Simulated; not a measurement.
**RaF2: convergence with n extra bands**

Input of the first run (n extra bands 1); the others differ in this setting and in those tied to it:

Contents of input.yaml:

```yaml
crystal:
  lattice:
    - [0.0, 3.184, 3.184]
    - [3.184, 0.0, 3.184]
    - [3.184, 3.184, 0.0]
  atoms:
    - { symbol: Ra, position: [0.0, 0.0, 0.0] }
    - { symbol: F, position: [0.75, 0.75, 0.75] }
    - { symbol: F, position: [0.25, 0.25, 0.25] }
kpoints:
  mp_grid: { grid: [7, 7, 7] }
scf:
  occupations: { method: fermi_dirac, width: 0.05 }
  n_extra_bands: 1
hamiltonian:
  xc: pbe
  pseudopotentials: { kind: all_electron, lapw: { basis_error: 0.001 } }
output:
  forces: true
  stress: true
  eigenvalues: true
```

Potentials or basis: all-electron LAPW, scalar-relativistic.

The run is started by

```console
$ dft run input.yaml --threads 2 --pin off --max-ram 6144MiB --backend cpu --events-out ev --progress --plain --runs-dir out
```

Hardware: 2 threads of Arm Neoverse V2 (shared host).

| n extra bands | energy less the tightest run, at zero smearing (meV/atom) | SCF cycles | CPU time (s) | peak memory (GiB) |
| --- | --- | --- | --- | --- |
| 1 | 0.00 | 8 | 7.6 | 0.3 |
| 2 | 0.00 | 8 | 7.1 | 0.3 |
| 4 | 0.00 | 8 | 8.2 | 0.3 |
| 8 | 0.00 | 8 | 8.9 | 0.3 |
| 16 | 0.00 | 8 | 9.2 | 0.31 |
| 32 | 0.00 | 8 | 12 | 0.34 |

Against the tightest run, the energy stays within 1 meV/atom from 1 on. The tightest run that finished is the yardstick and may itself not be fully converged.

Caveat, for the tightest run too: spin-orbit coupling is left out, which moves the levels of the heavy elements; an odd mesh through Γ misses points on the zone boundary, where band edges often lie.
